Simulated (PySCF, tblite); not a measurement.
# C₂H₃F₃: metal-cation adducts

Aim: compute the metal-cation adducts of C₂H₃F₃ (`FCC(F)F`).

Computed with tblite 0.8.0 and PySCF 2.14.0 and routines of our own; the level stands in each step. Atoms count from 0.

## Step 1: The starting structure

8 atoms, charge 0, multiplicity 1; geometry from: start built from the parent or by distance geometry.

## Step 2: Relaxing the molecule with GFN2-xTB

The job: settings as JSON, then the geometry in Å.

```
{"job": {"kind": "relax", "xc": "GFN2-xTB", "basis": "xTB"}, "charge": 0, "multiplicity": 1}
F      1.490700     0.568800    -0.801700
C      0.734700    -0.156400     0.061000
C     -0.711900     0.096800    -0.107700
F     -1.460000    -0.768300     0.593700
F     -1.048200     1.333900     0.372800
H      1.051900     0.103800     1.086000
H      0.977900    -1.214100    -0.097800
H     -1.017100     0.054300    -1.155500
```

The run is started by

```bash
> OMP_NUM_THREADS=1 python redox_run.py task.json out
```

One launch serves the whole session: the jobs run in the order shown.

Log:

```text
step      E/eV     max force
  0    -544.23360    1.843
  1    -544.28079    0.371
  2    -544.28676    0.285
  3    -544.29053    0.122
  4    -544.29153    0.091
  5    -544.29238    0.073
  6    -544.29278    0.063
  7    -544.29309    0.052
  8    -544.29341    0.061
  9    -544.29386    0.081
 10    -544.29433    0.087
 11    -544.29479    0.081
 12    -544.29527    0.076
 13    -544.29586    0.083
 14    -544.29650    0.078
 15    -544.29707    0.071
 16    -544.29757    0.078
 17    -544.29818    0.080
 18    -544.29912    0.103
 19    -544.30031    0.129
 20    -544.30131    0.126
 21    -544.30229    0.104
 22    -544.30341    0.092
 23    -544.30443    0.090
 24    -544.30533    0.090
 25    -544.30605    0.074
 26    -544.30662    0.052
 27    -544.30699    0.030
 28    -544.30703    0.043
 29    -544.30715    0.021
 30    -544.30718    0.018
 31    -544.30723    0.005
```

The steps of the relaxation:

| step | energy from step 0 (eV) | largest force (eV/Å) |
| --- | --- | --- |
| 0 | 0.0000 | 1.8433 |
| 1 | -0.0472 | 0.3710 |
| 2 | -0.0532 | 0.2852 |
| 3 | -0.0569 | 0.1223 |
| 4 | -0.0579 | 0.0915 |
| 5 | -0.0588 | 0.0731 |
| 6 | -0.0592 | 0.0634 |
| 7 | -0.0595 | 0.0519 |
| 8 | -0.0598 | 0.0610 |
| 9 | -0.0603 | 0.0810 |
| 10 | -0.0607 | 0.0872 |
| 11 | -0.0612 | 0.0812 |
| 12 | -0.0617 | 0.0758 |
| 13 | -0.0623 | 0.0832 |
| 14 | -0.0629 | 0.0780 |
| 15 | -0.0635 | 0.0705 |
| 16 | -0.0640 | 0.0776 |
| 17 | -0.0646 | 0.0802 |
| 18 | -0.0655 | 0.1035 |
| 19 | -0.0667 | 0.1293 |
| 20 | -0.0677 | 0.1261 |
| 21 | -0.0687 | 0.1037 |
| 22 | -0.0698 | 0.0917 |
| 23 | -0.0708 | 0.0897 |
| 24 | -0.0717 | 0.0899 |
| 25 | -0.0725 | 0.0739 |
| 26 | -0.0730 | 0.0519 |
| 27 | -0.0734 | 0.0305 |
| 28 | -0.0734 | 0.0426 |
| 29 | -0.0735 | 0.0206 |
| 30 | -0.0736 | 0.0181 |
| 31 | -0.0736 | 0.0054 |

Close pairs (by a distance rule), those that changed most:

```csv
bond,before (Å),after (Å),change (Å)
C1–C2,1.478,1.529,+0.051
C2–F4,1.369,1.350,-0.019
C2–F3,1.342,1.353,+0.011
C1–H5,1.104,1.094,-0.010
C2–H7,1.092,1.101,+0.009
F0–C1,1.357,1.365,+0.007
C1–H6,1.097,1.094,-0.002
```

The final coordinates are the input of the step that follows.

## Step 3: Vibrational analysis with GFN2-xTB

The job: settings as JSON, then the geometry in Å.

```
{"job": {"kind": "ir", "xc": "GFN2-xTB", "basis": "xTB"}, "charge": 0, "multiplicity": 1}
F      1.477286     0.366908    -0.944866
C      0.763821    -0.152819     0.095711
C     -0.725582     0.127064    -0.108178
F     -1.460426    -0.891067     0.394553
F     -1.113422     1.237048     0.556058
H      1.124061     0.313480     1.017804
H      0.934470    -1.233805     0.111034
H     -0.982095     0.252015    -1.171246
```

Log:

```text
mode    cm-1     km/mol
  1      49.2     15.15
  2     283.1     14.39
  3     391.9      3.59
  4     425.7     35.50
  5     555.3     10.07
  6     891.3     37.57
  7    1014.7     42.12
  8    1071.0     71.99
  9    1072.3    153.62
 10    1102.6     66.44
 11    1190.4     21.78
 12    1238.4     14.17
 13    1263.5     27.98
 14    1326.5      3.87
 15    1407.9      7.18
 16    2906.9     13.30
 17    2966.9      9.89
 18    2972.1      5.89
ZPE 132.365  H(298)-E 148.320  G(298)-E 57.134 kJ/mol  S 305.84 J/(mol K)
```

The strongest bands and the atoms that carry them (share of the mass-weighted mode):

```
cm⁻¹  km/mol                               atoms
 426    35.5  F4 28 %, C1 19 %, F3 18 %, C2 14 %
 891    37.6  C1 29 %, H6 28 %, F4 18 %, H5 12 %
1015    42.1           C2 46 %, C1 30 %, F3 11 %
1071    72.0  C1 33 %, F0 22 %, C2 19 %, H6 11 %
1072   153.6           C2 29 %, C1 26 %, F0 17 %
1103    66.4  C2 43 %, H7 20 %, F4 13 %, F3 11 %
1190    21.8           H5 47 %, H6 32 %, H7 11 %
1264    28.0           H7 66 %, C2 17 %, H6 14 %
```

## Step 4: Optimising the geometry at PBE0-D3(BJ)/def2-SVP

The job, as its differences from that of step 3:

```diff
@@ -1,2 +1,2 @@
-{"job": {"kind": "ir", "xc": "GFN2-xTB", "basis": "xTB"}, "charge": 0, "multiplicity": 1}
+{"job": {"xc": "PBE0", "basis": "def2-SVP", "d3": "d3bj", "grid": 1, "kind": "geom"}, "charge": 0, "multiplicity": 1}
 F      1.477286     0.366908    -0.944866
```

Log:

```text
step   0  E = -376.86956169  max force = 0.009591
step   1  E = -376.87148457  max force = 0.007703
step   2  E = -376.87181543  max force = 0.001566
step   3  E = -376.87209972  max force = 0.003371
step   4  E = -376.87250050  max force = 0.007257
step   5  E = -376.87261713  max force = 0.003694
step   6  E = -376.87265993  max force = 0.000515
step   7  E = -376.87266148  max force = 0.000247
optimisation converged
```

It took 16 s on 1 thread of Arm Neoverse V1, shared host.

Step by step:

```
step  energy from step 0 (eV)  largest force component (eV/Å)
   0                   0.0000                          0.4932
   1                  -0.0523                          0.3961
   2                  -0.0613                          0.0805
   3                  -0.0691                          0.1733
   4                  -0.0800                          0.3732
   5                  -0.0831                          0.1900
   6                  -0.0843                          0.0265
   7                  -0.0843                          0.0127
```

Close pairs (by a distance rule), those that changed most:

```
 bond  before (Å)  after (Å)  change (Å)
C1–C2       1.529      1.510      -0.019
C1–H5       1.094      1.103      +0.009
C1–H6       1.094      1.102      +0.008
C2–F4       1.350      1.346      -0.005
C2–H7       1.101      1.105      +0.004
C2–F3       1.353      1.351      -0.002
F0–C1       1.365      1.363      -0.002
```

The final coordinates are the input of the step that follows.

```csv
at the end point,value
point group (found at 0.08 Å tolerance),C1
"rotational constants (GHz, main isotopes)","9.185, 3.671, 2.831"
dipole moment (D),1.44
```

## Step 5: Single point (C₂H₃F₃): wB97X-D3(BJ)/def2-TZVP

Geometry: PBE0-D3(BJ)/def2-SVP.

The job: settings as JSON, then the geometry in Å.

```
{"job": {"kind": "sp", "xc": "wB97X", "basis": "def2-TZVP", "d3": "d3bj", "grid": 2}, "charge": 0, "multiplicity": 1}
F      1.275009     0.493447    -1.140918
C      0.722751    -0.243922    -0.136362
C     -0.704147     0.194437     0.090436
F     -1.261767    -0.633510     1.000580
F     -0.733125     1.447607     0.580410
H      1.288866    -0.096972     0.798816
H      0.732742    -1.312778    -0.404974
H     -1.302468     0.169204    -0.837668
```

Log:

```text
coarse grid: 7296 points
cycle   1  E = -377.6165271157  dE =  7.122e-01  |g| = 8.908e-01  |ddm| = 1.985e+00
cycle   2  E = -377.6065219898  dE =  1.001e-02  |g| = 1.019e+00  |ddm| = 8.473e-01
cycle   3  E = -377.7528464471  dE = -1.463e-01  |g| = 5.049e-02  |ddm| = 3.992e-01
cycle   4  E = -377.7532647470  dE = -4.183e-04  |g| = 1.816e-02  |ddm| = 3.897e-02
cycle   5  E = -377.7533290987  dE = -6.435e-05  |g| = 6.179e-03  |ddm| = 1.788e-02
cycle   6  E = -377.7533352313  dE = -6.133e-06  |g| = 2.234e-03  |ddm| = 4.332e-03
final grid: 73344 points
cycle   7  E = -377.7582867779  dE = -6.905e-05  |g| = 7.429e-03  |ddm| = 2.333e-02
cycle   8  E = -377.7582875570  dE = -7.791e-07  |g| = 6.884e-03  |ddm| = 6.137e-03
cycle   9  E = -377.7582932835  dE = -5.726e-06  |g| = 6.211e-04  |ddm| = 2.720e-03
cycle  10  E = -377.7582933439  dE = -6.041e-08  |g| = 1.671e-04  |ddm| = 3.874e-04
cycle  11  E = -377.7582933499  dE = -5.999e-09  |g| = 2.383e-05  |ddm| = 1.386e-04
converged SCF energy = -377.7582933499
```

Wall time 7.4 s (1 thread of Arm Neoverse V1, shared host); peak memory 0.71 GiB.

## Step 6: Optimising the geometry with GFN2-xTB

This step treats C₂H₃F₃K+, `FCC(F)F.[K+]`.

The job: settings as JSON, then the geometry in Å.

```
{"job": {"kind": "relax", "xc": "GFN2-xTB", "basis": "xTB"}, "charge": 1, "multiplicity": 1}
F      1.291300     0.487300    -1.146200
C      0.712000    -0.235300    -0.159400
C     -0.686700     0.186800     0.093600
F     -1.264300    -0.618900     0.980000
F     -0.736300     1.443800     0.591700
H      1.277900    -0.098700     0.790000
H      0.733200    -1.306900    -0.416000
H     -1.291000     0.178200    -0.832600
K      2.806100     1.559300    -3.138500
```

Log:

```text
step      E/eV     max force
  0    -539.64235    2.275
  1    -539.71345    0.428
  2    -539.72073    0.330
  3    -539.72997    0.193
  4    -539.73296    0.194
  5    -539.73874    0.195
  6    -539.74216    0.196
  7    -539.74603    0.208
  8    -539.75080    0.217
  9    -539.75917    0.370
 10    -539.77067    0.493
 11    -539.78356    0.471
 12    -539.79911    0.513
 13    -539.81692    0.432
 14    -539.82946    0.283
 15    -539.83793    0.221
 16    -539.84063    0.129
 17    -539.84244    0.132
 18    -539.84455    0.142
 19    -539.84736    0.197
 20    -539.85039    0.192
 21    -539.85394    0.197
 22    -539.86033    0.290
 23    -539.87179    0.401
 24    -539.88834    0.503
 25    -539.91378    0.493
 26    -539.93720    0.321
 27    -539.94499    0.298
 28    -539.95046    0.227
 29    -539.95360    0.180
 30    -539.95936    0.137
 31    -539.96234    0.143
 32    -539.96775    0.160
 33    -539.97136    0.145
 34    -539.97470    0.170
 35    -539.97728    0.159
 36    -539.98052    0.146
 37    -539.98451    0.106
 38    -539.98785    0.129
 39    -539.99130    0.159
 40    -539.99785    0.233
 41    -540.00852    0.347
 42    -540.00359    0.543
 43    -540.01561    0.326
 44    -540.02035    0.308
 45    -540.04456    0.498
 46    -540.05364    0.281
 47    -540.06111    0.233
 48    -540.07200    0.218
 49    -540.07832    0.178
 50    -540.08061    0.095
 51    -540.08137    0.078
 52    -540.08175    0.076
 53    -540.08214    0.078
 54    -540.08257    0.048
 55    -540.08278    0.030
 56    -540.08297    0.038
 57    -540.08315    0.037
 58    -540.08327    0.023
 59    -540.08332    0.021
 60    -540.08337    0.022
 61    -540.08348    0.035
 62    -540.08370    0.055
 63    -540.08409    0.075
 64    -540.08465    0.072
 65    -540.08524    0.052
 66    -540.08572    0.037
 67    -540.08563    0.156
 68    -540.08609    0.050
 69    -540.08625    0.035
 70    -540.08642    0.068
 71    -540.08656    0.071
 72    -540.08684    0.089
 73    -540.08732    0.113
 74    -540.08816    0.122
 75    -540.07912    0.622
 76    -540.08946    0.096
 77    -540.09052    0.103
 78    -540.08092    0.928
 79    -540.09395    0.131
 80    -540.09638    0.166
 81    -540.08748    1.045
 82    -540.10198    0.232
 83    -540.10594    0.284
 84    -540.10011    1.111
 85    -540.11581    0.341
 86    -540.12213    0.393
 87    -540.12818    1.070
 88    -540.14568    0.492
 89    -540.15952    0.405
 90    -540.19808    0.739
 91    -540.23108    0.399
 92    -540.23864    0.572
 93    -540.24499    0.630
 94    -540.20311    1.258
 95    -540.25312    0.356
 96    -540.26643    0.336
 97    -540.26939    0.193
 98    -540.27232    0.114
 99    -540.27559    0.173
100    -540.27666    0.089
101    -540.27722    0.071
102    -540.27791    0.056
103    -540.27828    0.075
104    -540.27866    0.062
105    -540.27919    0.069
106    -540.27971    0.076
107    -540.28024    0.070
108    -540.28065    0.056
109    -540.28101    0.026
110    -540.28113    0.028
111    -540.28123    0.028
112    -540.28130    0.026
113    -540.28135    0.017
114    -540.28138    0.013
115    -540.28141    0.011
116    -540.28142    0.008
```

Along the way: (not every step is listed) (the energy doesn't fall at every step)

```csv
step,energy from step 0 (eV),largest force (eV/Å)
0,0.0000,2.2750
1,-0.0711,0.4279
2,-0.0784,0.3297
3,-0.0876,0.1930
4,-0.0906,0.1939
5,-0.0964,0.1947
6,-0.0998,0.1962
7,-0.1037,0.2075
8,-0.1085,0.2170
18,-0.2022,0.1424
28,-0.3081,0.2272
38,-0.3455,0.1290
48,-0.4297,0.2182
58,-0.4409,0.0232
68,-0.4437,0.0498
78,-0.4386,0.9278
88,-0.5033,0.4916
98,-0.6300,0.1142
108,-0.6383,0.0556
111,-0.6389,0.0276
112,-0.6390,0.0257
113,-0.6390,0.0173
114,-0.6390,0.0128
115,-0.6391,0.0110
116,-0.6391,0.0082
```

Close pairs (by a distance rule), those that changed most:

```csv
bond,before (Å),after (Å),change (Å)
F3–K8,6.187,2.523,-3.664
F4–K8,5.146,2.524,-2.621
C2–K8,4.953,2.925,-2.028
C1–K8,4.060,3.237,-0.823
F0–K8,2.723,2.395,-0.328
C1–C2,1.483,1.515,+0.032
C2–F3,1.330,1.361,+0.031
F0–C1,1.353,1.385,+0.031
```

The next job starts from the end point, and lists it.

## Step 7: Harmonic vibrations with GFN2-xTB

The job: settings as JSON, then the geometry in Å.

```
{"job": {"kind": "ir", "xc": "GFN2-xTB", "basis": "xTB"}, "charge": 1, "multiplicity": 1}
F      1.828911     0.136984    -0.643388
C      0.758569    -0.648976    -0.250761
C     -0.456185     0.255547    -0.226950
F     -0.211107     1.313450     0.594014
F     -0.616131     0.827541    -1.451593
H      0.983618    -1.041995     0.744235
H      0.648930    -1.449562    -0.987115
H     -1.394901    -0.227278     0.073330
K      1.300416     2.429972    -1.089042
```

Log:

```text
mode    cm-1     km/mol
  1      55.9     16.24
  2      73.9     17.84
  3     107.1     15.16
  4     115.1     11.46
  5     233.3      2.31
  6     349.3      1.03
  7     480.9     31.60
  8     698.8     75.87
  9     883.4     67.82
 10     906.1     24.93
 11    1022.0     25.87
 12    1036.3    124.24
 13    1087.2    149.82
 14    1158.9     23.23
 15    1214.6      9.72
 16    1234.9     11.72
 17    1275.0      6.59
 18    1385.5     20.15
 19    2917.5      2.56
 20    2968.1      3.39
 21    2978.1      1.17
ZPE 132.678  H(298)-E 154.493  G(298)-E 47.870 kJ/mol  S 357.62 J/(mol K)
```

The strongest bands and the atoms that carry them (share of the mass-weighted mode):

```
cm⁻¹  km/mol                               atoms
 481    31.6                    F3 38 %, F4 38 %
 699    75.9  C2 28 %, C1 25 %, F3 13 %, F0 13 %
 883    67.8  C1 21 %, H5 19 %, H6 19 %, C2 14 %
 906    24.9           C2 30 %, C1 25 %, H7 15 %
1022    25.9           C1 42 %, F0 27 %, C2 14 %
1036   124.2  C2 39 %, C1 14 %, H5 11 %, H6 11 %
1087   149.8  C2 36 %, H7 24 %, F4 11 %, F3 11 %
1159    23.2                    H5 43 %, H6 43 %
```

## Step 8: Relaxing the molecule at PBE0-D3(BJ)/def2-SVP

This step treats C₂H₃F₃K+, `FCC(F)F.[K+]`.

The job, as its differences from that of step 7:

```diff
@@ -1,2 +1,2 @@
-{"job": {"kind": "ir", "xc": "GFN2-xTB", "basis": "xTB"}, "charge": 1, "multiplicity": 1}
+{"job": {"xc": "PBE0", "basis": "def2-SVP", "d3": "d3bj", "grid": 1, "kind": "geom"}, "charge": 1, "multiplicity": 1}
 F      1.828911     0.136984    -0.643388
```

Log:

```text
step   0  E = -976.40401910  max force = 0.024593
step   1  E = -976.41182881  max force = 0.003423
step   2  E = -976.41201415  max force = 0.001610
step   3  E = -976.41201415  max force = 0.000386
optimisation converged
```

Run time: 17 s. Hardware: 1 thread of Arm Neoverse V1, shared host.

Along the way:

| step | energy from step 0 (eV) | largest force component (eV/Å) |
| --- | --- | --- |
| 0 | 0.0000 | 1.2646 |
| 1 | -0.2125 | 0.1760 |
| 2 | -0.2176 | 0.0828 |
| 3 | -0.2176 | 0.0198 |

Close pairs (by a distance rule), those that changed most:

| bond | before (Å) | after (Å) | change (Å) |
| --- | --- | --- | --- |
| F4–K8 | 2.524 | 2.868 | +0.344 |
| C2–K8 | 2.925 | 3.268 | +0.343 |
| C1–K8 | 3.237 | 3.557 | +0.320 |
| F3–K8 | 2.523 | 2.819 | +0.296 |
| F0–K8 | 2.395 | 2.656 | +0.261 |
| C1–C2 | 1.515 | 1.505 | -0.009 |
| C1–H5 | 1.093 | 1.100 | +0.007 |
| C1–H6 | 1.093 | 1.100 | +0.006 |

The end geometry stands in the next job.

| at the end point | value |
| --- | --- |
| rotational constants (GHz, main isotopes) | 3.614, 1.919, 1.627 |

(Part 1 of 4 ends here.)
